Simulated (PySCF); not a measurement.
# [PrF3(H2O)]+: other functionals and bases at one geometry

How far do other levels of theory move the description of [PrF3(H2O)]+, and what does each cost? It is a constructed species; whether it can be made isn't addressed.

Program: PySCF 2.14.0. Level of theory: several levels, as the steps say, no spin–orbit coupling. These are calculated values, not measurements.

1 further run of the same task is left out (for a known fault of the program).

## 1. Starting geometry

7 atoms, charge 1, spin multiplicity 1.

Bond lengths: Pr1–F2 1.984 Å, Pr1–F3 1.982 Å, Pr1–F4 1.984 Å, Pr1–O5 2.386 Å, O5–H6 0.974 Å, O5–H7 0.974 Å. Angles: F2–Pr1–F3 111.2°, F2–Pr1–F4 114.1°, F2–Pr1–O5 106.5°, F3–Pr1–F4 111.2°, F3–Pr1–O5 106.9°, F4–Pr1–O5 106.5°, Pr1–O5–H6 127.0°, Pr1–O5–H7 127.0°, H6–O5–H7 105.9°.

As a file:

| atom | x (Å) | y (Å) | z (Å) |
| --- | --- | --- | --- |
| Pr1 | 0.04900 | -0.03519 | 0.03519 |
| F2 | 1.12639 | 1.19285 | 1.16092 |
| F3 | -1.16406 | -1.14317 | 1.14317 |
| F4 | 1.12639 | -1.16092 | -1.19285 |
| O5 | -1.33242 | 1.34033 | -1.34033 |
| H6 | -1.67617 | 2.22619 | -1.12694 |
| H7 | -1.67617 | 1.12694 | -2.22619 |

Formal oxidation states: Pr +4. Each metal's 1 4f electrons lie in its core potential, so multiplicities, spins and levels count the valence alone. An earlier session relaxed this geometry at PBE0, Pr lcecp-2-SVP with ECP47, F def2-SVP, O def2-SVP, H def2-SVP (singlet, point group Cs).

At PBE0 on the finer grid: E = -414.567474 Eh, frontier levels not given, since the 4f levels lie in the core, Mulliken charge on Pr1 +1.77 e, largest force component 0.004 eV/Å. 

Levels to run: wB97X; TPSS; PBE0, TZVP. Hardware: 2 threads of Arm Neoverse V1, shared host.

## 2. wB97X

Input file run.py (the lines that set the calculation):

```python
mol = gto.M(atom='''
Pr     0.04900    -0.03519     0.03519
F      1.12639     1.19285     1.16092
F     -1.16406    -1.14317     1.14317
F      1.12639    -1.16092    -1.19285
O     -1.33242     1.34033    -1.34033
H     -1.67617     2.22619    -1.12694
H     -1.67617     1.12694    -2.22619''',
    basis={'Pr': 'lcecp-2-SVP', 'F': 'def2-SVP', 'O': 'def2-SVP', 'H': 'def2-SVP'},
    ecp={'Pr': 'lcecp-2-SVP'},
    charge=1, spin=0)
mf = dft.RKS(mol, xc='WB97X')
mf.grids.atom_grid = (75, 302)  # f atoms: unpruned, at least (60, 302)
mf = mf.density_fit()  # fitting sets: Pr AutoAux, F def2-universal-JKFIT, O def2-universal-JKFIT, H def2-universal-JKFIT
mf.conv_tol = 1e-08; mf.max_cycle = 55
mf.kernel(dm0)  # dm0: the density of the relaxed state
```

On the command line:

```
OMP_NUM_THREADS=2 python run.py
```

Output:

```text
init E= -414.844811177663
cycle= 1 E= -414.846009285491  delta_E= -0.0012  |g|= 0.0362  |ddm|= 0.0943
cycle= 2 E= -414.845929726712  delta_E= 7.96e-05  |g|= 0.0444  |ddm|= 0.0483
cycle= 3 E= -414.846253512742  delta_E= -0.000324  |g|= 0.0024  |ddm|= 0.0267
cycle= 4 E= -414.846255616901  delta_E= -2.1e-06  |g|= 0.00105  |ddm|= 0.00358
cycle= 5 E= -414.846255864353  delta_E= -2.47e-07  |g|= 0.00029  |ddm|= 0.00097
cycle= 6 E= -414.846255897461  delta_E= -3.31e-08  |g|= 7.69e-05  |ddm|= 0.000421
cycle= 7 E= -414.846255900842  delta_E= -3.38e-09  |g|= 3.03e-05  |ddm|= 0.000173
Extra cycle  E= -414.846255900814  delta_E= 2.82e-11  |g|= 3.83e-05  |ddm|= 4.3e-05
converged SCF energy = -414.846255900814
```

Run time: 6.7 s. Hardware: 2 threads of Arm Neoverse V1, shared host.

Read off: E = -414.846256 Eh, frontier levels not given, since the 4f levels lie in the core, Mulliken charge on Pr1 +1.79 e, largest force component 0.056 eV/Å. 

## 3. TPSS

Changes to run.py (the lines that set the calculation) since step 2:

```diff
@@ -11,3 +11,3 @@
     charge=1, spin=0)
-mf = dft.RKS(mol, xc='WB97X')
+mf = dft.RKS(mol, xc='TPSS')
 mf.grids.atom_grid = (75, 302)  # f atoms: unpruned, at least (60, 302)
```

On the command line:

```
OMP_NUM_THREADS=2 python run.py
```

Output:

```text
init E= -414.975060489547
cycle= 1 E= -414.975235575833  delta_E= -0.000175  |g|= 0.108  |ddm|= 0.22
cycle= 2 E= -414.96234415221  delta_E= 0.0129  |g|= 0.283  |ddm|= 0.291
cycle= 3 E= -414.977892841413  delta_E= -0.0155  |g|= 0.0147  |ddm|= 0.186
cycle= 4 E= -414.977956613593  delta_E= -6.38e-05  |g|= 0.00294  |ddm|= 0.0174
cycle= 5 E= -414.977958061784  delta_E= -1.45e-06  |g|= 0.00103  |ddm|= 0.00243
cycle= 6 E= -414.977958216124  delta_E= -1.54e-07  |g|= 0.000452  |ddm|= 0.000812
cycle= 7 E= -414.977958252835  delta_E= -3.67e-08  |g|= 9.44e-05  |ddm|= 0.00034
cycle= 8 E= -414.977958254654  delta_E= -1.82e-09  |g|= 1.22e-05  |ddm|= 6.87e-05
Extra cycle  E= -414.977958254512  delta_E= 1.42e-10  |g|= 2.99e-05  |ddm|= 3.2e-05
converged SCF energy = -414.977958254512
```

Wall time 8.1 s (2 threads of Arm Neoverse V1, shared host).

It gives: E = -414.977958 Eh, frontier levels not given, since the 4f levels lie in the core, Mulliken charge on Pr1 +1.63 e, largest force component 0.396 eV/Å. 

## 4. PBE0, TZVP

Basis: Pr lcecp-2-TZVP with ECP47, F def2-TZVP, O def2-TZVP, H def2-TZVP. 

Input file run.py (the lines that set the calculation):

```python
mol = gto.M(atom='''
Pr     0.04900    -0.03519     0.03519
F      1.12639     1.19285     1.16092
F     -1.16406    -1.14317     1.14317
F      1.12639    -1.16092    -1.19285
O     -1.33242     1.34033    -1.34033
H     -1.67617     2.22619    -1.12694
H     -1.67617     1.12694    -2.22619''',
    basis={'Pr': 'lcecp-2-TZVP', 'F': 'def2-TZVP', 'O': 'def2-TZVP', 'H': 'def2-TZVP'},
    ecp={'Pr': 'lcecp-2-TZVP'},
    charge=1, spin=0)
mf = dft.RKS(mol, xc='PBE0')
mf.grids.atom_grid = (75, 302)  # f atoms: unpruned, at least (60, 302)
mf = mf.density_fit()  # fitting sets: Pr AutoAux, F def2-universal-JKFIT, O def2-universal-JKFIT, H def2-universal-JKFIT
mf.conv_tol = 1e-08; mf.max_cycle = 55
mf.kernel(dm0)  # dm0: free metal ions and neutral atoms
```

On the command line:

```
OMP_NUM_THREADS=2 python run.py
```

Output:

```text
init E= -419.85902933007
cycle= 1 E= -415.004654832227  delta_E= 4.85  |g|= 0.505  |ddm|= 2.09
cycle= 2 E= -415.034057183236  delta_E= -0.0294  |g|= 0.147  |ddm|= 0.421
cycle= 3 E= -415.035957722386  delta_E= -0.0019  |g|= 0.119  |ddm|= 0.132
cycle= 4 E= -415.037839169414  delta_E= -0.00188  |g|= 0.0381  |ddm|= 0.0685
cycle= 5 E= -415.038072688236  delta_E= -0.000234  |g|= 0.00562  |ddm|= 0.0226
cycle= 6 E= -415.038077931578  delta_E= -5.24e-06  |g|= 0.00158  |ddm|= 0.00425
cycle= 7 E= -415.038078341753  delta_E= -4.1e-07  |g|= 0.000245  |ddm|= 0.00107
cycle= 8 E= -415.038078353352  delta_E= -1.16e-08  |g|= 9.06e-05  |ddm|= 0.000338
cycle= 9 E= -415.038078354465  delta_E= -1.11e-09  |g|= 3.81e-05  |ddm|= 5.63e-05
Extra cycle  E= -415.038078353889  delta_E= 5.76e-10  |g|= 7.21e-05  |ddm|= 4.88e-05
converged SCF energy = -415.038078353889
```

It took 14 s on 2 threads of Arm Neoverse V1, shared host.

It gives: E = -415.038078 Eh, frontier levels not given, since the 4f levels lie in the core, Mulliken charge on Pr1 +2.01 e, largest force component 0.265 eV/Å. 

## 5. Results

| level | state | charge on Pr1 (e) | dipole (D) | largest force (eV/Å) | basis functions | time |
| --- | --- | --- | --- | --- | --- | --- |
| PBE0 (relaxed here) | singlet | 1.77 | 7.86 | 0.00 | 96 | 12 s |
| wB97X | singlet | 1.79 | 7.92 | 0.06 | 96 | 6.7 s |
| TPSS | singlet | 1.63 | 7.65 | 0.40 | 96 | 8.1 s |
| PBE0, TZVP | singlet | 2.01 | 7.88 | 0.26 | 183 | 14 s |

Times are on 2 threads of Arm Neoverse V1, shared host; the first row also made further properties. The dipole of a charged species depends on the origin, so these sizes hold for this origin alone.

The largest leftover force, 0.40 eV/Å with TPSS, stands at a geometry relaxed at another level. The Mulliken charge on Pr spans +1.63 to +2.01 e over the levels. With 4f in the core, its levels are missing from HOMO and gap. Total energies of different levels can't be compared. Spin–orbit coupling is left out throughout.
